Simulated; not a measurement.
# CaMn2As2: the cost of one run

Program: an electronic-structure code. Level of theory: DFT PBE, scalar-relativistic, plane waves, PAW. These are calculated values, not measurements.

## Step 1: Starting point

The structure is trigonal, space group P-3m1 (No. 164). The conventional cell has a = 3.981 Å, b = 3.981 Å, c = 6.995 Å, α = 90.00°, β = 90.00°, γ = 120.00°. Ca (site symmetry -3m) is surrounded by 6 As at 2.98 Å. Around Mn (site symmetry 3m) lie 4 As at 2.40 to 2.43 Å. Around As (site symmetry 3m) lie 4 Mn at 2.40 to 2.43 Å and 3 Ca at 2.98 Å.

Structure file:

```cif
data_structure
_symmetry_space_group_name_H-M 'P-3m1'
_symmetry_Int_Tables_number 164
_cell_length_a 3.9813
_cell_length_b 3.9813
_cell_length_c 6.9947
_cell_angle_alpha 90.000
_cell_angle_beta 90.000
_cell_angle_gamma 120.000
_cell_volume 96.02
loop_
_atom_site_label
_atom_site_type_symbol
_atom_site_symmetry_multiplicity
_atom_site_Wyckoff_symbol
_atom_site_fract_x
_atom_site_fract_y
_atom_site_fract_z
_atom_site_occupancy
Ca1 Ca 1 a 0.00000 0.00000 0.00000 1
Mn1 Mn 2 d 0.33333 0.66667 0.61489 1
As1 As 2 d 0.33333 0.66667 0.27118 1
```

An earlier run at PBE left this cell at 19.204 Å³/atom and -0.01 GPa (12×12×6 mesh).

## Step 2: Antiferromagnetic, in the cell as typed

The input, input.yaml:

```yaml
crystal:
  lattice:
    - [3.9813302607, 0.0, 0.0]
    - [-1.9906651304, 3.4479331466, 0.0]
    - [0.0, 0.0, 6.9946927209]
  atoms:
    - { symbol: Ca, position: [0.0, 0.0, 0.0] }
    - { symbol: Mn, position: [0.3333333333, 0.6666666667, 0.6148935436], spin: 3.5 }
    - { symbol: Mn, position: [0.6666666667, 0.3333333333, 0.3851064564], spin: -3.5 }
    - { symbol: As, position: [0.3333333333, 0.6666666667, 0.2711765082] }
    - { symbol: As, position: [0.6666666667, 0.3333333333, 0.7288234918] }
basis:
  ecutwfc: 420
  ecutrho_ratio: 4
kpoints:
  mp_grid: { grid: [12, 12, 6] }
hamiltonian:
  xc: pbe
scf:
  occupations: { method: gaussian, width: 0.05 }
  lower_state_search: "off"
output:
  forces: true
  stress: true
  eigenvalues: true
  populations: true
magnetization:
  spin_polarized: true
```

On the command line:

```sh
dft run input.yaml --threads 4 --pin off --max-ram 10240MiB --backend cpu --events-out ev --progress --plain --runs-dir out
```

Q: Estimate wall time and peak memory on 4 threads of Intel Xeon 6975P-C (Granite Rapids), shared host.

About 22 s, with a peak of 0.94 GiB.
